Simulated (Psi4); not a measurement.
# SnHClOF2 (SMILES [OH][Sn]([F])([F])[Cl]): B3LYP/def2-SVP (Cholesky decomposition, core potential, cholesky tolerance 1e-05, sweep point 7)

Aim: the vertical singlet–triplet gap of SnHClOF2 at B3LYP/def2-SVP (Cholesky decomposition, core potential, cholesky tolerance 1e-05, sweep point 7), from 2 runs. 

Program for the calculation: Psi4 1.11.

2 further runs of the same task are left out: 2 set aside as unsound or not needed. Runs told in other sessions of the task aren't counted.

### 1 The molecule

The species is SnHClOF2 (6 atoms), meant as a singlet with charge 0. SMILES: `[OH][Sn]([F])([F])[Cl]`. The coordinates come from a PBE0-D4/def2-TZVP relaxation. This is one conformer, not always the lowest.

Bond lengths: O1–Sn2 1.922 Å, Sn2–F3 1.884 Å, Sn2–F4 1.892 Å, Sn2–Cl5 2.279 Å, O1–H6 0.962 Å. Angles: O1–Sn2–F3 106.5°, O1–Sn2–F4 110.4°, O1–Sn2–Cl5 114.9°, F3–Sn2–F4 106.2°, F3–Sn2–Cl5 110.3°, F4–Sn2–Cl5 108.2°, Sn2–O1–H6 113.6°.

### 2 A single-point energy at B3LYP/def2-SVP (Cholesky decomposition, core potential, cholesky tolerance 1e-05, sweep point 7)

input.inp reads:

```
memory 1.6 GB

molecule {
  0 1
  O     -0.87683292     0.53649325     2.78980268
  Sn     0.47696687    -0.33202488    -0.46770722
  F      3.74638204    -1.61855043     0.10714747
  F     -1.40463343    -2.99918433    -1.92695373
  Cl     0.62247579     2.91131207    -3.29643825
  H     -2.48498985     1.38063391     2.70703267
  units au
  symmetry c1
}

set globals {
  basis                def2-SVP
  puream               true
  scf_type             cd
  dft_radial_points    99
  dft_spherical_points 590
  cholesky_tolerance   1e-05
}

E = energy('b3lyp')
```

Command:

```sh
$ psi4 -n 1 input.inp input.out
```

input.out:

```text
[...]
    !!!  WARNING: ECP capability is in beta. Please check occupations closely.  !!!
[...]
  Running in c1 symmetry.
[...]
  Nuclear repulsion =  367.174480055601464
[...]
  Multiplicity = 1
[...]
  Nalpha       = 33
  Nbeta        = 33
[...]
    Number of basis functions: 91
[...]
   @RKS iter   1:  -949.51505601197539   -1.51832e+00   1.00559e-02 DIIS/ADIIS
[...]
   @RKS iter  10:  -949.82076123301613   -1.09517e-08   4.01783e-07 DIIS
[...]
    Orbital Energies [Eh]
    ---------------------
    Doubly Occupied:
       1A   -101.532505     2A    -24.677013     3A    -24.674474
       4A    -19.176372     5A     -9.487083     6A     -7.254515
       7A     -7.246808     8A     -7.246681     9A     -5.185654
      10A     -3.529386    11A     -3.528031    12A     -3.526932
      13A     -1.181389    14A     -1.169003    15A     -1.126985
      16A     -1.111067    17A     -1.110539    18A     -1.093466
      19A     -1.061460    20A     -0.988744    21A     -0.841094
      22A     -0.571122    23A     -0.498540    24A     -0.451774
      25A     -0.444950    26A     -0.421990    27A     -0.408251
      28A     -0.404704    29A     -0.403125    30A     -0.378058
      31A     -0.358900    32A     -0.355234    33A     -0.349024
[...]
  @RKS Final Energy:  -949.82076123301613
   => Energetics <=
    Nuclear Repulsion Energy =            367.1744800556014638
    One-Electron Energy =               -2126.4521430898248582
    Two-Electron Energy =                 871.2254391733813463
    DFT Exchange-Correlation Energy =     -61.7685373721739808
    Empirical Dispersion Energy =           0.0000000000000000
    VV10 Nonlocal Energy =                  0.0000000000000000
    Total Energy =                       -949.8207612330161282
[...]
 Multipole Moments:
 ------------------------------------------------------------------------------------
     Multipole            Electronic (a.u.)      Nuclear  (a.u.)        Total (a.u.)
 ------------------------------------------------------------------------------------
 L = 1.  Multiply by 2.5417464519 to convert [e a0] to [Debye]
 Dipole X            :          0.2543176           -0.9717046           -0.7173870
 Dipole Y            :        -10.4762051           11.2576314            0.7814263
 Dipole Z            :          7.9483594           -7.8134361            0.1349233
 Magnitude           :                                                    1.0693342
[...]
```

Run time: 12 s. Hardware: 1 thread of Intel Xeon at 2.60GHz (Ice Lake), shared host; peak memory 0.84 GiB.

### 3 The triplet

job.inp reads:

```
memory 1600 MB

molecule {
  0 3
  O     -0.87683292     0.53649325     2.78980268
  Sn     0.47696687    -0.33202488    -0.46770722
  F      3.74638204    -1.61855043     0.10714747
  F     -1.40463343    -2.99918433    -1.92695373
  Cl     0.62247579     2.91131207    -3.29643825
  H     -2.48498985     1.38063391     2.70703267
  units au
  symmetry c1
}

set reference uks
set puream true
set scf_type cd
set dft_radial_points 99
set dft_spherical_points 590
set cholesky_tolerance 1e-05
set maxiter 100

energy_value, wavefunction = energy('b3lyp/def2-SVP', return_wfn=True)
print_variables()
```

Command:

```sh
$ psi4 -i job.inp -o job.out -n 1
```

job.out:

```text
[...]
    !!!  WARNING: ECP capability is in beta. Please check occupations closely.  !!!
[...]
  Running in c1 symmetry.
[...]
  Nuclear repulsion =  367.174480055601464
[...]
  Multiplicity = 3
[...]
  Nalpha       = 34
  Nbeta        = 32
[...]
    Number of basis functions: 91
[...]
   @UKS iter   1:  -949.15564786582149   -1.15891e+00   1.14714e-02 ADIIS/DIIS
[...]
   @UKS iter  29:  -949.63153907637866   -3.96577e-07   9.52006e-07 DIIS
[...]
   @S^2 Observed:                2.007157990E+00
[...]
    Orbital Energies [Eh]
    ---------------------
    Alpha Occupied:
       1A   -101.553325     2A    -24.633286     3A    -24.632992
       4A    -19.258594     5A     -9.509570     6A     -7.278853
       7A     -7.271903     8A     -7.267109     9A     -5.135961
      10A     -3.481074    11A     -3.477588    12A     -3.475265
      13A     -1.139053    14A     -1.133626    15A     -1.118230
      16A     -1.063985    17A     -1.063333    18A     -1.060290
      19A     -1.026231    20A     -1.018108    21A     -0.869539
      22A     -0.604490    23A     -0.520017    24A     -0.475853
      25A     -0.452650    26A     -0.430216    27A     -0.418599
      28A     -0.398067    29A     -0.379500    30A     -0.377481
      31A     -0.374251    32A     -0.369488    33A     -0.365500
      34A     -0.164668
[...]
  @UKS Final Energy:  -949.63153907637866
   => Energetics <=
    Nuclear Repulsion Energy =            367.1744800556014638
    One-Electron Energy =               -2127.0721978982364817
    Two-Electron Energy =                 872.0403633472715228
    DFT Exchange-Correlation Energy =     -61.7741845810151418
    Empirical Dispersion Energy =           0.0000000000000000
    VV10 Nonlocal Energy =                  0.0000000000000000
    Total Energy =                       -949.6315390763786581
  UHF NO Occupations:
  HONO-2 :   32  A 1.9976897
  HONO-1 :   33  A 1.0000000
[...]
 Multipole Moments:
 ------------------------------------------------------------------------------------
     Multipole            Electronic (a.u.)      Nuclear  (a.u.)        Total (a.u.)
 ------------------------------------------------------------------------------------
 L = 1.  Multiply by 2.5417464519 to convert [e a0] to [Debye]
 Dipole X            :          0.0011705           -0.9717046           -0.9705341
 Dipole Y            :         -9.9432925           11.2576314            1.3143389
 Dipole Z            :          8.2828907           -7.8134361            0.4694547
 Magnitude           :                                                    1.6999444
[...]
```

It took 38 s on 1 thread of Intel Xeon at 2.60GHz (Ice Lake), shared host; peak memory 0.85 GiB.

### 4 What came out

Level: B3LYP/def2-SVP (Cholesky decomposition, core potential, cholesky tolerance 1e-05, sweep point 7).

| quantity | value |
| --- | --- |
| singlet: total energy | -949.82076 Eh |
| singlet: dipole moment | 2.72 D |
| singlet: HOMO energy | -9.50 eV |
| singlet: LUMO energy | -2.96 eV |
| singlet: HOMO–LUMO gap | 6.54 eV |
| triplet: total energy | -949.63154 Eh |
| triplet: dipole moment | 4.32 D |
| triplet: HOMO energy (highest over α and β) | -4.48 eV |
| triplet: ⟨S²⟩ | 2.007 |
| vertical energy of the triplet above the singlet | 5.149 eV |

In words: At this shape the triplet lies 5.15 eV (119 kcal/mol) above the singlet.
